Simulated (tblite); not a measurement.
# GFN1-xTB run of Si2H3SF3 (SMILES F[SiH2]S[SiH](F)F)

Aim: the energy difference between two shapes of Si2H3SF3 at GFN1-xTB, from 2 runs. 

Program for the calculation: tblite 0.8.0.

24 further runs of the same task are left out: 24 set aside as unsound or not needed.

**1. The system as given**

Si2H3SF3: 9 atoms, total charge 0, spin state singlet. As SMILES, `F[SiH2]S[SiH](F)F`. Geometry: optimised at GFN1-xTB. This is one conformer, not always the lowest.

Bond lengths: F1–Si2 1.587 Å, Si2–S3 2.085 Å, S3–Si4 2.082 Å, Si4–F5 1.587 Å, Si4–F6 1.587 Å, Si2–H7 1.445 Å, Si2–H8 1.445 Å, Si4–H9 1.433 Å. Some angles: F1–Si2–S3 104.3°, Si2–S3–Si4 120.6°, S3–Si4–F5 115.0°, S3–Si4–F6 112.5°, F5–Si4–F6 105.7°, F1–Si2–H7 105.0°, F1–Si2–H8 105.1°, S3–Si2–H7 114.0°, S3–Si2–H8 114.0°, S3–Si4–H9 109.3°.

**2. The harmonic vibrations at GFN1-xTB**

molecule.xyz reads:

```xyz
9

F     -0.434637    -2.755005     1.419558
Si    -0.328825    -1.174897     1.322732
S      0.052949    -0.807895    -0.693922
Si     0.368578     1.134068    -1.375257
F      1.137578     2.082944    -0.361356
F     -0.987475     1.883531    -1.720031
H     -1.610426    -0.685821     1.775554
H      0.759124    -0.814958     2.202655
H      1.131534     1.091632    -2.587132
```

script.py reads:

```python
import json
import numpy as np
from tblite.interface import Calculator
from tblite.interface import symbols_to_numbers
from ase.data import atomic_masses

symbols = list(map(str, np.loadtxt("molecule.xyz", skiprows=2, usecols=0, dtype=str, ndmin=1)))
numbers = np.array(symbols_to_numbers(symbols))
positions = np.loadtxt("molecule.xyz", skiprows=2, usecols=(1, 2, 3), ndmin=2) / 0.52917721

tb = Calculator("GFN1-xTB", numbers, positions, charge=0, uhf=0)
tb.set("verbosity", 0)
tb.set("accuracy", 0.01)
wfn = tb.singlepoint()
h = 0.005  # bohr
n = positions.size
H, D = np.zeros((n, n)), np.zeros((n, 3))
for a in range(n):
    g, d = [], []
    for sign in (1, -1):
        x = positions.ravel().copy()
        x[a] += sign * h
        tb.update(x.reshape(-1, 3))
        y = tb.singlepoint()
        g.append(y.get('gradient').ravel())
        d.append(y.get('dipole'))
    H[a], D[a] = (g[0] - g[1]) / (2 * h), (d[0] - d[1]) / (2 * h)
mass = np.repeat(atomic_masses[numbers], 3)
H = (H + H.T) / 2 / np.sqrt(np.outer(mass, mass))
# project out translations and rotations
com = positions - atomic_masses[numbers] @ positions / atomic_masses[numbers].sum()
T = [np.tile(v, len(numbers)) for v in np.eye(3)] + [np.cross(com, v).ravel() for v in np.eye(3)]
U, sv, _ = np.linalg.svd((np.array(T) * np.sqrt(mass)).T)
Q = U[:, (sv > 1e-3 * sv.max()).sum():]
w, V = np.linalg.eigh(Q.T @ H @ Q)
freq = np.sign(w) * np.sqrt(np.abs(w)) * 5140.487
inten = (((Q @ V).T / np.sqrt(mass)) @ D) ** 2
inten = inten.sum(axis=1) * 974.88
print(f"E = {wfn.get('energy'):.8f} Eh, max gradient {np.abs(wfn.get('gradient')).max():.2e} Eh/bohr")
print("mode   frequency/cm^-1   IR/(km/mol)")
for i, (v, s) in enumerate(zip(freq, inten), 1):
    print(f"{i:4d} {v:14.2f} {s:14.3f}")
zpe = freq[freq > 0].sum() / 2 / 219474.63
print(f"imaginary modes: {(freq < -10).sum()}, zero-point energy {zpe:.6f} Eh = {zpe * 627.5095:.4f} kcal/mol")
out = {k: np.asarray(wfn.get(k)).tolist() for k in ("energy", "gradient", "charges", "dipole", "orbital-energies", "orbital-occupations")}
out.update(symbols=symbols, positions=(positions * 0.529177210903).tolist(), frequencies=freq.tolist(), intensities=inten.tolist(), zpe=zpe)
json.dump(out, open("results.json", "w"))
```

Started as:

```bash
$ python script.py
```

Output:

```text
E = -24.80564973 Eh, max gradient 2.12e-05 Eh/bohr
mode   frequency/cm^-1   IR/(km/mol)
   1         -14.99          1.791
   2          37.18          1.468
   3          58.21          2.179
   4         176.68          9.084
   5         188.69          9.343
   6         247.94         30.102
   7         296.94         80.578
   8         508.28         11.380
   9         523.40        176.990
  10         642.40        231.187
  11         644.61         18.959
  12         693.38        100.980
  13         720.45        251.109
  14         775.99        469.659
  15         799.79        130.536
  16         822.41        141.924
  17         835.47        229.752
  18         861.95        352.370
  19        2235.42        324.719
  20        2247.06        107.920
  21        2306.23        148.411
imaginary modes: 1, zero-point energy 0.035591 Eh = 22.3335 kcal/mol
```

Run time: 1.8 s. Hardware: 1 thread of Intel Xeon at 2.50GHz (Skylake/Cascade Lake), shared host.

**3. The distorted shape: energy and forces at GFN1-xTB**

geom.xyz reads:

```xyz
9

F     -1.145034    -2.331664     0.814026
Si    -0.047334    -1.305164     1.339026
S      1.403566    -0.928264    -0.180774
Si     0.353600     0.988700    -1.226600
F      0.461600     2.271700    -0.304200
F     -1.196100     0.734100    -1.437600
H     -0.730834    -0.053664     1.723926
H      0.678066    -1.944764     2.454526
H      0.995700     1.272300    -2.517400
```

run.py reads:

```python
# GFN1-xTB energy and gradient with ASE
import json
import numpy as np
from ase.io import read
from tblite.ase import TBLite
from ase.units import kJ, mol as mol_
from ase.units import Debye

molecule = read("geom.xyz")
start = molecule.get_positions()

molecule.calc = TBLite(method="GFN1-xTB", charge=0, accuracy=0.1, spin_polarization=1.0)
print(f"Energy: {molecule.get_potential_energy() / (kJ / mol_):.6f} kJ/mol")
print(f"Dipole: {np.linalg.norm(molecule.get_dipole_moment()) / Debye:.4f} D")
for a, q in zip(molecule, molecule.get_charges()):
    print(f"{a.symbol}{a.index + 1} {q:+.4f}")
print("Forces (eV/angstrom):")
for a, F in zip(molecule, molecule.get_forces()):
    print(f"{a.symbol:<2} {F[0]:11.6f} {F[1]:11.6f} {F[2]:11.6f}")
json.dump(dict(energy=molecule.get_potential_energy(), forces=molecule.get_forces().tolist(), dipole=molecule.get_dipole_moment().tolist(), charges=molecule.get_charges().tolist(),
               symbols=molecule.get_chemical_symbols(), start=start.tolist(), final=molecule.positions.tolist()), open("results.json", "w"))
```

Started as:

```bash
$ python run.py
```

Output:

```text
------------------------------------------------------------
  cycle        total energy    energy error   density error
------------------------------------------------------------
      1     -24.55427790846  -2.4626895E+01   3.8895639E-01
      2     -24.75160521423  -1.9732731E-01   2.0950817E-01
      3     -24.74288313009   8.7220841E-03   1.2006077E-01
      4     -24.76748220650  -2.4599076E-02   3.4960236E-02
      5     -24.77467457314  -7.1923666E-03   8.2384257E-03
      6     -24.77498982053  -3.1524739E-04   4.4496610E-03
      7     -24.77507707168  -8.7251152E-05   1.9761587E-03
      8     -24.77510597459  -2.8902909E-05   1.0689796E-04
      9     -24.77510597620  -1.6074857E-09   7.7678203E-05
     10     -24.77510601468  -3.8482501E-08   2.4420412E-05
     11     -24.77510601620  -1.5239578E-09   1.6700743E-05
     12     -24.77510601819  -1.9861339E-09   1.6935519E-06
------------------------------------------------------------

 total:                                   0.037 sec
Energy: -65047.031901 kJ/mol
Dipole: 1.5073 D
F1 -0.2351
Si2 +0.4069
S3 -0.1880
Si4 +0.5691
F5 -0.2168
F6 -0.2127
H7 -0.0565
H8 -0.0620
H9 -0.0049
Forces (eV/angstrom):
F     0.004918    0.054003    0.202356
Si    0.809789    0.557149   -0.339402
S    -1.763568    2.165119   -0.692046
Si    1.240569   -2.037427    0.730640
F     0.094886   -0.138247   -0.091634
F     0.230653    0.005759   -0.047772
H     0.047075   -0.603270    0.030912
H    -0.378487    0.149157   -0.399904
H    -0.285835   -0.152242    0.606850
```

Wall time 1.7 s (1 thread of Intel Xeon at 2.50GHz (Skylake/Cascade Lake), shared host).

**4. What came out**

At GFN1-xTB:

```
                                 quantity                 value
                first shape: total energy          -24.80565 Eh
               first shape: dipole moment                0.60 D
                 first shape: HOMO energy             -11.83 eV
                 first shape: LUMO energy              -5.21 eV
               first shape: HOMO–LUMO gap               6.63 eV
    first shape: largest force on an atom            0.001 eV/Å
  first shape: lowest harmonic wavenumber  15i cm⁻¹ (imaginary)
 first shape: highest harmonic wavenumber             2306 cm⁻¹
            distorted shape: total energy          -24.77511 Eh
           distorted shape: dipole moment                1.51 D
distorted shape: largest force on an atom            2.877 eV/Å
   energy change with the atoms displaced              0.831 eV
```

What this shows: With the atoms displaced the energy rises by 0.83 eV (80.2 kJ/mol). 1 mode is imaginary (lowest 15i cm⁻¹); so small a value may be numerical noise or a very soft motion. Mulliken charges (distorted shape) run from -0.24 on F1 to +0.57 on Si4.
